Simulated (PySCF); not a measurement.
# C₃H₆B₂O₂: core binding energies at several levels of theory

How much do the core binding energies of C₃H₆B₂O₂ (`BO[C@H]1BOC=C1`) depend on the level of theory, and what does each level cost?

Programs: PySCF 2.14.0, with density-fitted response routines of our own. Each step states its level of theory. These are calculated values for one molecule in the gas phase, unless marked as measured. Atoms count from 0, in the outputs and in this text.

## 1. The molecule as given

13 atoms, charge 0, multiplicity 1; geometry from: GFN2-xTB. The atoms were then displaced at random by about 0.01 Å, so the start is not that level's minimum.

Bonds of the start (Å): B0–O1 1.35, O1–C2 1.41, C2–B3 1.60, B3–O4 1.38, O4–C5 1.37, C5–C6 1.34, C6–C2 1.48, B0–H7 1.16, B0–H8 1.17, C2–H9 1.13, B3–H10 1.16, C5–H11 1.07, C6–H12 1.06.

## 2. Optimising the geometry at PBE0-D3(BJ)/def2-SVP

What the job is given:

```
{"job": {"xc": "PBE0", "basis": "def2-SVP", "d3": "d3bj", "grid": 1, "shake": 0.01, "kind": "geom"}, "charge": 0, "multiplicity": 1}
B      2.366930     0.436580    -0.753960
O      1.024860     0.529290    -0.794390
C      0.137710    -0.057830     0.136820
B     -0.740240     0.884080     1.081310
O     -2.036120     0.423780     0.966260
C     -2.094460    -0.593840     0.057370
C     -0.909500    -0.910940    -0.479810
H      2.947590    -0.138660     0.067900
H      2.898150     1.040370    -1.598790
H      0.734670    -0.718010     0.831710
H     -0.505830     1.751710     1.809480
H     -3.060790    -1.020130    -0.096900
H     -0.757150    -1.643280    -1.237330
```

Started as:

```sh
OMP_NUM_THREADS=1 python probes_run.py task.json out
```

This one command runs all jobs of the session in turn.

What it wrote:

```text
step   0  E = -317.49908801  max force = 0.026252
step   1  E = -317.50498961  max force = 0.008078
step   2  E = -317.50502361  max force = 0.007251
step   3  E = -317.50541996  max force = 0.001458
step   4  E = -317.50543717  max force = 0.002286
step   5  E = -317.50547735  max force = 0.000767
step   6  E = -317.50550028  max force = 0.000453
step   7  E = -317.50552755  max force = 0.001212
step   8  E = -317.50555164  max force = 0.000819
step   9  E = -317.50555878  max force = 0.000283
optimisation converged
```

Run time: 61 s. Hardware: 1 thread of Arm Neoverse V2, shared host; peak memory 0.54 GiB.

Along the way:

| step | energy from step 0 (eV) | largest force component (eV/Å) |
| --- | --- | --- |
| 0 | 0.0000 | 1.3499 |
| 1 | -0.1606 | 0.4154 |
| 2 | -0.1615 | 0.3729 |
| 3 | -0.1723 | 0.0750 |
| 4 | -0.1728 | 0.1176 |
| 5 | -0.1739 | 0.0394 |
| 6 | -0.1745 | 0.0233 |
| 7 | -0.1752 | 0.0623 |
| 8 | -0.1759 | 0.0421 |
| 9 | -0.1761 | 0.0146 |

Distances of close pairs at the start and the end, largest changes first:

| bond | before (Å) | after (Å) | change (Å) |
| --- | --- | --- | --- |
| B0–H7 | 1.159 | 1.216 | +0.057 |
| B3–H10 | 1.157 | 1.202 | +0.045 |
| B0–H8 | 1.166 | 1.208 | +0.042 |
| C6–H12 | 1.065 | 1.090 | +0.026 |
| C5–H11 | 1.067 | 1.090 | +0.023 |
| O4–C5 | 1.366 | 1.387 | +0.022 |
| C2–C6 | 1.485 | 1.504 | +0.019 |
| B3–O4 | 1.380 | 1.363 | -0.017 |

The final coordinates are the input of the step that follows.

| at the end point | value |
| --- | --- |
| point group (found at 0.08 Å tolerance) | C1 |
| rotational constants (GHz, main isotopes) | 7.498, 1.885, 1.597 |
| dipole moment (D) | 1.88 |

## 3. Core-electron binding energies: SCAN, X2C

What the job is given:

```
{"job": {"kind": "xps"}, "charge": 0, "multiplicity": 1}
B      2.243401     0.746782    -0.835596
O      0.905121     0.747060    -0.763463
C      0.176517    -0.048965     0.150007
B     -0.787999     0.746099     1.146693
O     -2.028786     0.186442     1.077797
C     -2.004905    -0.808884     0.111828
C     -0.823574    -0.973867    -0.486437
H      2.891597     0.024807    -0.103269
H      2.745339     1.483584    -1.650743
H      0.883242    -0.649276     0.766273
H     -0.563790     1.658074     1.896649
H     -2.948499    -1.335423    -0.034080
H     -0.607541    -1.701502    -1.268978
```

With the program's defaults for keys left out, this is: delta-SCF UKS SCAN, pcX-2 on the ionised atom, pcseg-1 elsewhere, spin-free X2C.

What it wrote:

```text
ground state, core basis on atom 0 (B), 159 functions
  cycle   1  E = -317.96782847  |g| = 6.92e-01
  cycle   2  E = -317.70350171  |g| = 1.34e+00
  cycle   3  E = -318.05806542  |g| = 1.64e-01
  cycle   4  E = -318.06347815  |g| = 6.18e-02
  cycle   5  E = -318.06418149  |g| = 2.63e-02
  cycle   6  E = -318.06433326  |g| = 6.66e-03
  cycle   7  E = -318.06434005  |g| = 3.90e-03
  cycle   8  E = -318.06434179  |g| = 1.69e-03
  cycle   9  E = -318.06434520  |g| = 4.64e-04
  E(ground) = -318.07996917 Eh
hole in B 1s of atom 0
  cycle   1  E = -310.44167513  |g| = 1.15e+00
  cycle   2  E = -308.62344798  |g| = 1.87e+00
  cycle   3  E = -310.60009911  |g| = 6.45e-01
  cycle   4  E = -310.80192904  |g| = 2.91e-01
  cycle   5  E = -310.81058539  |g| = 2.82e-01
  cycle   6  E = -310.84399614  |g| = 7.38e-02
  cycle   7  E = -310.84763302  |g| = 2.28e-02
  cycle   8  E = -310.84773644  |g| = 2.94e-02
  cycle   9  E = -310.84843637  |g| = 9.77e-03
  cycle  10  E = -310.84853877  |g| = 5.05e-03
  cycle  11  E = -310.84855679  |g| = 4.42e-03
  cycle  12  E = -310.84856957  |g| = 2.02e-03
  cycle  13  E = -310.84857234  |g| = 9.32e-04
  cycle  14  E = -310.84857277  |g| = 2.04e-04
  E(ion) = -310.86297087 Eh   <S^2> = 0.9837   hole on atom = 1.000   binding energy = 196.385 eV
ground state, core basis on atom 1 (O), 159 functions
  cycle   1  E = -318.10002634  |g| = 1.06e-01
  cycle   2  E = -318.09797906  |g| = 1.19e-01
  cycle   3  E = -318.09993479  |g| = 5.87e-02
  cycle   4  E = -318.10053558  |g| = 1.14e-02
  cycle   5  E = -318.10056767  |g| = 1.84e-03
  cycle   6  E = -318.10056788  |g| = 4.53e-04
  E(ground) = -318.11208054 Eh
hole in O 1s of atom 1
  cycle   1  E = -297.46247271  |g| = 2.23e+00
  cycle   2  E = -296.35527372  |g| = 2.50e+00
  cycle   3  E = -298.05097681  |g| = 7.08e-01
  cycle   4  E = -298.16623732  |g| = 4.91e-01
  cycle   5  E = -298.26892221  |g| = 2.14e-01
  cycle   6  E = -298.28997273  |g| = 6.32e-02
  cycle   7  E = -298.29164991  |g| = 1.27e-02
  cycle   8  E = -298.29169865  |g| = 7.70e-03
  cycle   9  E = -298.29172205  |g| = 2.60e-03
  cycle  10  E = -298.29172629  |g| = 8.55e-04
  cycle  11  E = -298.29172756  |g| = 4.82e-04
  E(ion) = -298.30393220 Eh   <S^2> = 0.7634   hole on atom = 1.000   binding energy = 539.007 eV
ground state, core basis on atom 2 (C), 159 functions
  cycle   1  E = -318.07117592  |g| = 1.00e-01
  cycle   2  E = -318.06688070  |g| = 1.72e-01
  cycle   3  E = -318.07236563  |g| = 2.00e-02
  cycle   4  E = -318.07242218  |g| = 9.48e-03
  cycle   5  E = -318.07244500  |g| = 2.17e-03
  cycle   6  E = -318.07244631  |g| = 3.68e-04
  E(ground) = -318.08661558 Eh
hole in C 1s of atom 2
  cycle   1  E = -306.76763047  |g| = 1.51e+00
  cycle   2  E = -304.90781503  |g| = 2.46e+00
  cycle   3  E = -307.16819971  |g| = 6.00e-01
  cycle   4  E = -307.22250395  |g| = 5.12e-01
  cycle   5  E = -307.32833377  |g| = 1.23e-01
  cycle   6  E = -307.33335045  |g| = 6.68e-02
  cycle   7  E = -307.33517990  |g| = 1.78e-02
  cycle   8  E = -307.33532748  |g| = 5.15e-03
  cycle   9  E = -307.33535340  |g| = 2.26e-03
  cycle  10  E = -307.33536372  |g| = 1.35e-03
  cycle  11  E = -307.33536765  |g| = 7.03e-04
  cycle  12  E = -307.33537016  |g| = 5.21e-04
  cycle  13  E = -307.33537082  |g| = 4.26e-04
  E(ion) = -307.34887615 Eh   <S^2> = 0.7750   hole on atom = 1.000   binding energy = 292.189 eV
ground state, core basis on atom 3 (B), 159 functions
  cycle   1  E = -318.06490431  |g| = 5.32e-02
  cycle   2  E = -318.06467281  |g| = 4.54e-02
  cycle   3  E = -318.06500550  |g| = 2.49e-02
  cycle   4  E = -318.06511492  |g| = 7.35e-03
  cycle   5  E = -318.06512814  |g| = 1.25e-03
  cycle   6  E = -318.06512803  |g| = 4.81e-04
  E(ground) = -318.08057989 Eh
hole in B 1s of atom 3
  cycle   1  E = -310.42197994  |g| = 1.17e+00
  cycle   2  E = -308.28296482  |g| = 1.99e+00
  cycle   3  E = -310.64367471  |g| = 5.30e-01
  cycle   4  E = -310.75751437  |g| = 4.09e-01
  cycle   5  E = -310.81619900  |g| = 2.02e-01
  cycle   6  E = -310.83453087  |g| = 4.47e-02
  cycle   7  E = -310.83615413  |g| = 2.92e-02
  cycle   8  E = -310.83692071  |g| = 1.72e-02
  cycle   9  E = -310.83745049  |g| = 1.79e-02
  cycle  10  E = -310.83783368  |g| = 7.16e-03
  cycle  11  E = -310.83793376  |g| = 4.64e-03
  cycle  12  E = -310.83795476  |g| = 3.55e-03
  cycle  13  E = -310.83796307  |g| = 1.17e-03
  cycle  14  E = -310.83796501  |g| = 6.03e-04
  cycle  15  E = -310.83796598  |g| = 4.24e-04
  E(ion) = -310.85318165 Eh   <S^2> = 1.0847   hole on atom = 1.000   binding energy = 196.668 eV
ground state, core basis on atom 4 (O), 159 functions
  cycle   1  E = -318.09978771  |g| = 1.08e-01
  cycle   2  E = -318.09733413  |g| = 1.29e-01
  cycle   3  E = -318.09970408  |g| = 5.98e-02
  cycle   4  E = -318.10030522  |g| = 2.07e-02
  cycle   5  E = -318.10042397  |g| = 1.81e-03
  cycle   6  E = -318.10042454  |g| = 6.03e-04
  cycle   7  E = -318.10042501  |g| = 1.89e-04
  E(ground) = -318.11208036 Eh
hole in O 1s of atom 4
  cycle   1  E = -297.44751719  |g| = 2.23e+00
  cycle   2  E = -294.87234430  |g| = 2.77e+00
  cycle   3  E = -296.97218047  |g| = 1.32e+00
  cycle   4  E = -298.20032341  |g| = 4.06e-01
  cycle   5  E = -298.25041153  |g| = 2.37e-01
  cycle   6  E = -298.26765278  |g| = 1.25e-01
  cycle   7  E = -298.27438128  |g| = 1.86e-02
  cycle   8  E = -298.27453703  |g| = 6.08e-03
  cycle   9  E = -298.27455641  |g| = 3.25e-03
  cycle  10  E = -298.27456568  |g| = 1.58e-03
  cycle  11  E = -298.27457099  |g| = 1.24e-03
  cycle  12  E = -298.27457857  |g| = 1.13e-03
  cycle  13  E = -298.27459421  |g| = 8.87e-04
  cycle  14  E = -298.27460205  |g| = 6.16e-04
  cycle  15  E = -298.27460170  |g| = 2.96e-04
  E(ion) = -298.28739713 Eh   <S^2> = 0.7654   hole on atom = 1.000   binding energy = 539.457 eV
ground state, core basis on atom 5 (C), 159 functions
  cycle   1  E = -318.07224966  |g| = 1.04e-01
  cycle   2  E = -318.06707393  |g| = 1.84e-01
  cycle   3  E = -318.07347062  |g| = 2.75e-02
  cycle   4  E = -318.07349729  |g| = 2.51e-02
  cycle   5  E = -318.07366005  |g| = 1.18e-03
  cycle   6  E = -318.07366248  |g| = 5.79e-04
  cycle   7  E = -318.07366238  |g| = 1.48e-04
  E(ground) = -318.08874543 Eh
hole in C 1s of atom 5
  cycle   1  E = -306.75376959  |g| = 1.51e+00
  cycle   2  E = -303.28255144  |g| = 2.76e+00
  cycle   3  E = -307.05142811  |g| = 7.17e-01
  cycle   4  E = -307.23153643  |g| = 5.04e-01
  cycle   5  E = -307.32026501  |g| = 1.59e-01
  cycle   6  E = -307.32904819  |g| = 6.45e-02
  cycle   7  E = -307.33086066  |g| = 2.49e-02
  cycle   8  E = -307.33121189  |g| = 9.76e-03
  cycle   9  E = -307.33128853  |g| = 6.83e-03
  cycle  10  E = -307.33134992  |g| = 3.97e-03
  cycle  11  E = -307.33139441  |g| = 2.51e-03
  cycle  12  E = -307.33140636  |g| = 1.59e-03
  cycle  13  E = -307.33141119  |g| = 6.08e-04
  cycle  14  E = -307.33141126  |g| = 2.03e-04
  E(ion) = -307.34627416 Eh   <S^2> = 0.8255   hole on atom = 1.000   binding energy = 292.318 eV
ground state, core basis on atom 6 (C), 159 functions
  cycle   1  E = -318.07216052  |g| = 6.16e-02
  cycle   2  E = -318.07157215  |g| = 5.44e-02
  cycle   3  E = -318.07184450  |g| = 4.32e-02
  cycle   4  E = -318.07231817  |g| = 1.22e-02
  cycle   5  E = -318.07234722  |g| = 1.43e-03
  cycle   6  E = -318.07234653  |g| = 4.01e-04
  E(ground) = -318.08722604 Eh
hole in C 1s of atom 6
  cycle   1  E = -306.81119866  |g| = 1.52e+00
  cycle   2  E = -304.45959762  |g| = 2.27e+00
  cycle   3  E = -307.06517941  |g| = 7.04e-01
  cycle   4  E = -307.31901340  |g| = 3.92e-01
  cycle   5  E = -307.37554720  |g| = 1.80e-01
  cycle   6  E = -307.38905809  |g| = 6.80e-02
  cycle   7  E = -307.39082583  |g| = 2.15e-02
  cycle   8  E = -307.39104221  |g| = 9.00e-03
  cycle   9  E = -307.39110907  |g| = 4.70e-03
  cycle  10  E = -307.39113796  |g| = 2.53e-03
  cycle  11  E = -307.39114864  |g| = 1.48e-03
  cycle  12  E = -307.39115195  |g| = 1.09e-03
  cycle  13  E = -307.39115189  |g| = 2.10e-04
  E(ion) = -307.40627650 Eh   <S^2> = 0.7942   hole on atom = 1.000   binding energy = 290.643 eV
```

Run time: 63 s. Hardware: 1 thread of Arm Neoverse V2, shared host; peak memory 0.59 GiB.

The holes in one table. −ε is the ground-state orbital energy:

| hole | stands for | environment | ΔSCF (eV) | −ε (eV) | ⟨S²⟩ |
| --- | --- | --- | --- | --- | --- |
| B1s on B0 | B0 | boron bonded to O, 2 H | 196.38 (doubtful) | 180.5 | 0.984 |
| O1s on O1 | O1 | oxygen bonded to C, B | 539.01 | 517.6 | 0.763 |
| C1s on C2 | C2 | allylic sp3 CH bonded to B and O | 292.19 | 275.3 | 0.775 |
| B1s on B3 | B3 | boron bonded to C, O, H, in a 5-membered ring | 196.67 (doubtful) | 181.1 | 1.085 |
| O1s on O4 | O4 | oxygen bonded to C, B, in a 5-membered ring | 539.46 | 518.0 | 0.765 |
| C1s on C5 | C5 | alkene carbon bearing oxygen | 292.32 | 275.7 | 0.825 |
| C1s on C6 | C6 | β carbon of an enol-ether or enamine type C=C | 290.64 | 274.1 | 0.794 |

Doubtful: the ion did not converge, its hole moved, or its ⟨S²⟩ is well above 0.75.

## 4. Core-electron binding energies: B3LYP, X2C

Settings changed since step 3:

```diff
@@ -1,2 +1,2 @@
-{"job": {"kind": "xps"}, "charge": 0, "multiplicity": 1}
+{"job": {"kind": "xps", "xc": "B3LYP"}, "charge": 0, "multiplicity": 1}
 B      2.243401     0.746782    -0.835596
```

Method: delta-SCF UKS B3LYP, pcX-2 on the ionised atom, pcseg-1 elsewhere, spin-free X2C.

What it wrote:

```text
ground state, core basis on atom 0 (B), 159 functions
  cycle   1  E = -318.12879220  |g| = 7.21e-01
  cycle   2  E = -317.91858628  |g| = 1.28e+00
  cycle   3  E = -318.22758542  |g| = 1.05e-01
  cycle   4  E = -318.22942139  |g| = 5.29e-02
  cycle   5  E = -318.22997827  |g| = 1.62e-02
  cycle   6  E = -318.23003516  |g| = 3.90e-03
  cycle   7  E = -318.23003726  |g| = 1.52e-03
  cycle   8  E = -318.23003873  |g| = 4.34e-04
  E(ground) = -318.22996118 Eh
hole in B 1s of atom 0
  cycle   1  E = -310.58947125  |g| = 1.16e+00
  cycle   2  E = -308.90654774  |g| = 1.81e+00
  cycle   3  E = -310.77673912  |g| = 6.12e-01
  cycle   4  E = -310.96316050  |g| = 2.40e-01
  cycle   5  E = -310.97971909  |g| = 2.07e-01
  cycle   6  E = -310.99544598  |g| = 4.48e-02
  cycle   7  E = -310.99643380  |g| = 2.00e-02
  cycle   8  E = -310.99666455  |g| = 9.98e-03
  cycle   9  E = -310.99678648  |g| = 4.30e-03
  cycle  10  E = -310.99685905  |g| = 2.74e-03
  cycle  11  E = -310.99689193  |g| = 2.15e-03
  cycle  12  E = -310.99689848  |g| = 1.06e-03
  cycle  13  E = -310.99689951  |g| = 1.77e-04
  E(ion) = -310.99682766 Eh   <S^2> = 0.8270   hole on atom = 1.000   binding energy = 196.824 eV
ground state, core basis on atom 1 (O), 159 functions
  cycle   1  E = -318.26182133  |g| = 6.93e-02
  cycle   2  E = -318.26151922  |g| = 5.16e-02
  cycle   3  E = -318.26172398  |g| = 3.89e-02
  cycle   4  E = -318.26198524  |g| = 3.96e-03
  cycle   5  E = -318.26198861  |g| = 1.47e-03
  cycle   6  E = -318.26199012  |g| = 1.52e-04
  E(ground) = -318.26167085 Eh
hole in O 1s of atom 1
  cycle   1  E = -297.63897305  |g| = 2.24e+00
  cycle   2  E = -296.97257600  |g| = 2.34e+00
  cycle   3  E = -298.36325782  |g| = 4.86e-01
  cycle   4  E = -298.40699893  |g| = 3.33e-01
  cycle   5  E = -298.45870697  |g| = 1.01e-01
  cycle   6  E = -298.46288011  |g| = 3.27e-02
  cycle   7  E = -298.46332541  |g| = 5.33e-03
  cycle   8  E = -298.46333464  |g| = 3.01e-03
  cycle   9  E = -298.46333851  |g| = 6.15e-04
  cycle  10  E = -298.46333957  |g| = 1.90e-04
  E(ion) = -298.46307597 Eh   <S^2> = 0.7574   hole on atom = 1.000   binding energy = 538.747 eV
ground state, core basis on atom 2 (C), 159 functions
  cycle   1  E = -318.23451432  |g| = 6.79e-02
  cycle   2  E = -318.23337600  |g| = 9.64e-02
  cycle   3  E = -318.23500828  |g| = 1.44e-02
  cycle   4  E = -318.23504155  |g| = 5.83e-03
  cycle   5  E = -318.23504877  |g| = 6.65e-04
  cycle   6  E = -318.23504810  |g| = 2.53e-04
  E(ground) = -318.23499349 Eh
hole in C 1s of atom 2
  cycle   1  E = -306.93539836  |g| = 1.52e+00
  cycle   2  E = -305.71499726  |g| = 2.20e+00
  cycle   3  E = -307.41923245  |g| = 4.11e-01
  cycle   4  E = -307.44992812  |g| = 3.26e-01
  cycle   5  E = -307.49379593  |g| = 7.31e-02
  cycle   6  E = -307.49593671  |g| = 2.10e-02
  cycle   7  E = -307.49610213  |g| = 7.61e-03
  cycle   8  E = -307.49612520  |g| = 1.67e-03
  cycle   9  E = -307.49612782  |g| = 7.58e-04
  cycle  10  E = -307.49612852  |g| = 3.64e-04
  E(ion) = -307.49606973 Eh   <S^2> = 0.7611   hole on atom = 1.000   binding energy = 292.221 eV
ground state, core basis on atom 3 (B), 159 functions
  cycle   1  E = -318.23023702  |g| = 3.70e-02
  cycle   2  E = -318.23019583  |g| = 2.46e-02
  cycle   3  E = -318.23028436  |g| = 1.51e-02
  cycle   4  E = -318.23033143  |g| = 4.55e-03
  cycle   5  E = -318.23033751  |g| = 1.00e-03
  cycle   6  E = -318.23033706  |g| = 2.21e-04
  E(ground) = -318.23032805 Eh
hole in B 1s of atom 3
  cycle   1  E = -310.57199780  |g| = 1.17e+00
  cycle   2  E = -308.60893904  |g| = 1.91e+00
  cycle   3  E = -310.82053207  |g| = 4.97e-01
  cycle   4  E = -310.94252510  |g| = 3.10e-01
  cycle   5  E = -310.97443415  |g| = 1.66e-01
  cycle   6  E = -310.98588915  |g| = 3.15e-02
  cycle   7  E = -310.98643729  |g| = 1.56e-02
  cycle   8  E = -310.98664393  |g| = 8.34e-03
  cycle   9  E = -310.98679709  |g| = 5.62e-03
  cycle  10  E = -310.98693983  |g| = 3.54e-03
  cycle  11  E = -310.98703966  |g| = 1.14e-03
  cycle  12  E = -310.98704339  |g| = 7.47e-04
  cycle  13  E = -310.98704416  |g| = 3.53e-04
  E(ion) = -310.98703864 Eh   <S^2> = 0.8719   hole on atom = 1.000   binding energy = 197.100 eV
ground state, core basis on atom 4 (O), 159 functions
  cycle   1  E = -318.26168239  |g| = 6.96e-02
  cycle   2  E = -318.26128671  |g| = 5.56e-02
  cycle   3  E = -318.26153753  |g| = 4.06e-02
  cycle   4  E = -318.26184250  |g| = 5.69e-03
  cycle   5  E = -318.26184923  |g| = 1.05e-03
  cycle   6  E = -318.26185008  |g| = 1.97e-04
  E(ground) = -318.26157090 Eh
hole in O 1s of atom 4
  cycle   1  E = -297.62332443  |g| = 2.24e+00
  cycle   2  E = -297.07294102  |g| = 2.28e+00
  cycle   3  E = -298.33727892  |g| = 4.96e-01
  cycle   4  E = -298.35386640  |g| = 4.22e-01
  cycle   5  E = -298.44534008  |g| = 4.29e-02
  cycle   6  E = -298.44591928  |g| = 1.43e-02
  cycle   7  E = -298.44599619  |g| = 5.74e-03
  cycle   8  E = -298.44600764  |g| = 1.66e-03
  cycle   9  E = -298.44600902  |g| = 3.74e-04
  E(ion) = -298.44577758 Eh   <S^2> = 0.7572   hole on atom = 1.000   binding energy = 539.215 eV
ground state, core basis on atom 5 (C), 159 functions
  cycle   1  E = -318.23650572  |g| = 6.98e-02
  cycle   2  E = -318.23537401  |g| = 9.77e-02
  cycle   3  E = -318.23704489  |g| = 1.45e-02
  cycle   4  E = -318.23706271  |g| = 9.36e-03
  cycle   5  E = -318.23708414  |g| = 1.03e-03
  cycle   6  E = -318.23708493  |g| = 1.77e-04
  E(ground) = -318.23706369 Eh
hole in C 1s of atom 5
  cycle   1  E = -306.92257811  |g| = 1.52e+00
  cycle   2  E = -304.28048518  |g| = 2.50e+00
  cycle   3  E = -307.30654693  |g| = 5.57e-01
  cycle   4  E = -307.43979397  |g| = 3.45e-01
  cycle   5  E = -307.48366044  |g| = 1.31e-01
  cycle   6  E = -307.49023870  |g| = 3.63e-02
  cycle   7  E = -307.49069648  |g| = 1.29e-02
  cycle   8  E = -307.49077690  |g| = 3.69e-03
  cycle   9  E = -307.49079218  |g| = 2.83e-03
  cycle  10  E = -307.49080189  |g| = 1.51e-03
  cycle  11  E = -307.49080805  |g| = 6.14e-04
  cycle  12  E = -307.49080839  |g| = 3.13e-04
  E(ion) = -307.49090021 Eh   <S^2> = 0.7778   hole on atom = 1.000   binding energy = 292.418 eV
ground state, core basis on atom 6 (C), 159 functions
  cycle   1  E = -318.23541534  |g| = 4.49e-02
  cycle   2  E = -318.23518775  |g| = 3.62e-02
  cycle   3  E = -318.23532801  |g| = 2.69e-02
  cycle   4  E = -318.23550465  |g| = 3.86e-03
  cycle   5  E = -318.23550594  |g| = 5.04e-04
  cycle   6  E = -318.23550683  |g| = 1.46e-04
  E(ground) = -318.23559920 Eh
hole in C 1s of atom 6
  cycle   1  E = -306.97899752  |g| = 1.52e+00
  cycle   2  E = -306.20511010  |g| = 1.93e+00
  cycle   3  E = -307.46728244  |g| = 4.48e-01
  cycle   4  E = -307.50993939  |g| = 3.23e-01
  cycle   5  E = -307.54914000  |g| = 5.75e-02
  cycle   6  E = -307.55032595  |g| = 1.92e-02
  cycle   7  E = -307.55050732  |g| = 4.90e-03
  cycle   8  E = -307.55052826  |g| = 2.29e-03
  cycle   9  E = -307.55053456  |g| = 1.58e-03
  cycle  10  E = -307.55053841  |g| = 7.38e-04
  cycle  11  E = -307.55054017  |g| = 3.21e-04
  E(ion) = -307.55065047 Eh   <S^2> = 0.7692   hole on atom = 1.000   binding energy = 290.752 eV
```

It took 69 s on 1 thread of Arm Neoverse V2, shared host; peak memory 0.62 GiB.

The holes in one table. −ε is the ground-state orbital energy:

| hole | stands for | environment | ΔSCF (eV) | −ε (eV) | ⟨S²⟩ |
| --- | --- | --- | --- | --- | --- |
| B1s on B0 | B0 | boron bonded to O, 2 H | 196.82 | 184.2 | 0.827 |
| O1s on O1 | O1 | oxygen bonded to C, B | 538.75 | 521.8 | 0.757 |
| C1s on C2 | C2 | allylic sp3 CH bonded to B and O | 292.22 | 278.6 | 0.761 |
| B1s on B3 | B3 | boron bonded to C, O, H, in a 5-membered ring | 197.10 (doubtful) | 184.7 | 0.872 |
| O1s on O4 | O4 | oxygen bonded to C, B, in a 5-membered ring | 539.22 | 522.2 | 0.757 |
| C1s on C5 | C5 | alkene carbon bearing oxygen | 292.42 | 279.0 | 0.778 |
| C1s on C6 | C6 | β carbon of an enol-ether or enamine type C=C | 290.75 | 277.4 | 0.769 |

Doubtful: the ion did not converge, its hole moved, or its ⟨S²⟩ is well above 0.75.

(Continued in part 2 of 4.)
